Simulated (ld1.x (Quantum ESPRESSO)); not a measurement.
**Pseudopotential generation for Mg: RRKJ, LDA (PW92)**

Do these settings give a usable potential? It is generated, then checked for transferability, scattering, ghosts and hardness.

The numbers are computed with ld1.x (Quantum ESPRESSO) 7.5 (LDA (PW92), scalar-relativistic, spin-unpolarised reference atom).

## (1) Settings

The settings as typed:

- element: magnesium (Mg, Z = 12)
- type: norm-conserving RRKJ (Kleinman–Bylander form)
- frozen core: [He]
- valence charge: 10
- reference configuration: 2s2 2p6 3s2 3p0
- partial waves: 2s (bound): rc 0.75 bohr; 2p (bound): rc 1.00 bohr; 3d channel at -0.05 Ry: rc 0.80 bohr
- occupied shells without a wave: 3s
- local potential: the d channel
- core correction: not asked for

The nodes and maxima of the atom's own shells, from an earlier all-electron run, set the scale for the radii.

All-electron outer shells of the reference configuration (LDA (PW92), scalar-relativistic, ld1.x):

| shell | level (eV) | outermost node (bohr) | outermost maximum (bohr) |
| --- | --- | --- | --- |
| 1s | -1253.42 | – | 0.09 |
| 2s | -79.30 | 0.18 | 0.55 |
| 2p | -46.73 | – | 0.48 |
| 3s | -4.78 | 0.90 | 2.53 |
| 3p | -1.37 | 0.96 | 3.50 |

## (2) Generation

Input file Mg.in:

```
 &input
   title='Mg', zed=12., rel=1, dft='PW', iswitch=3,
   config='[Ne] 3s2 3p0 3d-2',
   nld=3, rlderiv=1.10, eminld=-8.0, emaxld=5.0, deld=0.04
 /
 &inputp
   pseudotype=2, tm=.false., rho0=0.01, lloc=2,
   nlcc=.false.,
   file_pseudopw='Mg.UPF', file_wfcaegen='ae.wfc', file_wfcncgen='nc.wfc', file_beta='beta', file_chi='chi'
 /
3
2S  1  0   2.00   0.00  0.75  0.75  0.0
2P  2  1   6.00   0.00  1.00  1.00  0.0
3D  3  2  -2.00  -0.05  0.80  0.80  0.0
 &test
   configts(1)='2s2 2p6 3s2 3p0'
 /
```

Started as:

```bash
ld1.x < Mg.in > Mg.out
```

Output in Mg.out (without the banner and most projector matrices):

```text
     Program LD1 v.7.5
     --------------------------- All-electron run ----------------------------

     Mg
     scalar relativistic calculation

     atomic number is 12.00
     dft =PW   lsd =0 sic =0 latt =0  beta=0.20 tr2=1.0E-14
     Exchange-correlation= PW
                           (   1   4   0   0   0   0   0)
     mesh =1129 r(mesh) = 100.99726 a.u. xmin = -7.00 dx = 0.01250
     1 Ry =  13.60569312 eV, c = 137.03599908

     n l     nl                  e(Ry)          e(Ha)          e(eV)
     1 0     1S 1( 2.00)       -92.1249       -46.0625     -1253.4232
     2 0     2S 1( 2.00)        -5.8282        -2.9141       -79.2969
     2 1     2P 1( 6.00)        -3.4343        -1.7171       -46.7260
     3 0     3S 1( 2.00)        -0.3515        -0.1757        -4.7819
     3 1     3P 1( 0.00)        -0.1010        -0.0505        -1.3739

     final scf error:  2.4E-15 reached in  23 iterations

     Etot =    -398.912282 Ry,    -199.456141 Ha,   -5427.478089 eV

     Ekin =     398.890850 Ry,     199.445425 Ha,    5427.186490 eV
     Encl =    -958.465253 Ry,    -479.232626 Ha,  -13040.584101 eV
     Eh   =     191.619128 Ry,      95.809564 Ha,    2607.111046 eV
     Exc  =     -30.957006 Ry,     -15.478503 Ha,    -421.191524 eV

     normalization and overlap integrals

     s(1S/1S) =  1.000000  <r> =   0.1311  <r2> =    0.0232  r(max) =   0.0854
     s(2S/2S) =  1.000000  <r> =   0.7008  <r2> =    0.5922  r(max) =   0.5502
     s(2P/2P) =  1.000000  <r> =   0.6908  <r2> =    0.6145  r(max) =   0.4796
     s(3S/3S) =  1.000000  <r> =   3.1315  <r2> =   11.5288  r(max) =   2.5284
     s(3P/3P) =  1.000000  <r> =   4.5280  <r2> =   24.7049  r(max) =   3.4994

     ------------------------ End of All-electron run ------------------------

     --------------------- Generating NC pseudopotential ---------------------

      Generating local pot.: lloc=2, matching radius rcloc =   0.8000

      Wfc   2S  rcut= 0.752  Estimated cut-off energy=       84.22 Ry
      Using 4 Bessel functions for this wfc, rho(0) = 0.010
      This function has    0 nodes for 0 < r <    0.752

      Wfc   2P  rcut= 0.990  Estimated cut-off energy=      182.49 Ry
      This function has    0 nodes for 0 < r <    0.990

     ------------------- End of pseudopotential generation -------------------

     [... the all-electron block is printed once more ...]


     Computing logarithmic derivative in   1.10116
     Computing logarithmic derivative in   1.10116
     Computing the partial wave expansion
     R is outside the sphere for l=    0 j= 0.00
     R is outside the sphere for l=    1 j= 0.00
       no projector for channel:   2

     ---------------------- Testing the pseudopotential ----------------------

     Mg
     scalar relativistic calculation

     atomic number is 12.00   valence charge is 10.00
     dft =PW   lsd =0 sic =0 latt =0  beta=0.20 tr2=1.0E-14
     mesh =1129 r(mesh) = 100.99726 xmin = -7.00 dx = 0.01250

     n l     nl             e AE (Ry)        e PS (Ry)    De AE-PS (Ry)
     1 0     2S   1( 2.00)       -5.82821       -5.82827        0.00005
     2 1     2P   1( 6.00)       -3.43430       -3.43431        0.00001
     2 0     3S   1( 2.00)       -0.35146       -0.35128       -0.00018
     3 1     3P   1( 0.00)       -0.10098       -0.09994       -0.00104

     eps = 1.5E-16  iter = 12

     Etot =    -398.912282 Ry,    -199.456141 Ha,   -5427.478089 eV
     Etotps =  -124.152542 Ry,     -62.076271 Ha,   -1689.181388 eV

     Ekin =      88.384119 Ry,      44.192060 Ha,    1202.527201 eV
     Encl =    -285.705733 Ry,    -142.852867 Ha,   -3887.224529 eV
     Ehrt =      96.302993 Ry,      48.151497 Ha,    1310.268976 eV
     Ecxc =     -16.199317 Ry,      -8.099658 Ha,    -220.402931 eV
     Epseu=      -6.934605 Ry,      -3.467302 Ha,     -94.350105 eV

     ---------------------- End of pseudopotential test ----------------------
```

It took 1.6 s on 1 thread of Intel Xeon 6975P-C, shared host. This counts the later configuration tests of the new file too.

All-electron and pseudo partial waves u(r) = r·R(r), from the program's wave files:

| r (bohr) | 2p AE | 2p PS | 2s AE | 2s PS |
| --- | --- | --- | --- | --- |
| 0.050 | 0.0996 | 0.0343 | -0.5349 | 0.0185 |
| 0.100 | 0.3009 | 0.1331 | -0.4852 | 0.0700 |
| 0.150 | 0.5187 | 0.2839 | -0.2035 | 0.1758 |
| 0.200 | 0.7146 | 0.4685 | 0.1385 | 0.3386 |
| 0.250 | 0.8737 | 0.6657 | 0.4602 | 0.5417 |
| 0.300 | 0.9929 | 0.8541 | 0.7285 | 0.7564 |
| 0.350 | 1.0747 | 1.0157 | 0.9340 | 0.9516 |
| 0.400 | 1.1240 | 1.1377 | 1.0790 | 1.1037 |
| 0.450 | 1.1464 | 1.2141 | 1.1712 | 1.2020 |
| 0.500 | 1.1474 | 1.2452 | 1.2196 | 1.2484 |
| 0.550 | 1.1320 | 1.2371 | 1.2333 | 1.2538 |
| 0.600 | 1.1041 | 1.1989 | 1.2205 | 1.2311 |
| 0.650 | 1.0671 | 1.1415 | 1.1880 | 1.1916 |
| 0.700 | 1.0240 | 1.0748 | 1.1415 | 1.1420 |
| 0.750 | 0.9766 | 1.0065 | 1.0856 | 1.0856 |
| 0.800 | 0.9269 | 0.9414 | 1.0238 | 1.0238 |
| 0.850 | 0.8760 | 0.8814 | 0.9588 | 0.9588 |
| 0.900 | 0.8250 | 0.8263 | 0.8928 | 0.8928 |
| 0.950 | 0.7746 | 0.7747 | 0.8273 | 0.8273 |
| 1.000 | 0.7253 | 0.7253 | 0.7633 | 0.7633 |
| 1.050 | 0.6777 | 0.6777 | 0.7018 | 0.7018 |
| 1.100 | 0.6319 | 0.6319 | 0.6432 | 0.6432 |
| 1.150 | 0.5882 | 0.5882 | 0.5878 | 0.5878 |
| 1.200 | 0.5466 | 0.5466 | 0.5360 | 0.5360 |
| 1.250 | 0.5073 | 0.5073 | 0.4877 | 0.4877 |
| 1.300 | 0.4702 | 0.4702 | 0.4429 | 0.4429 |

(Part 1 of 2 ends here.)
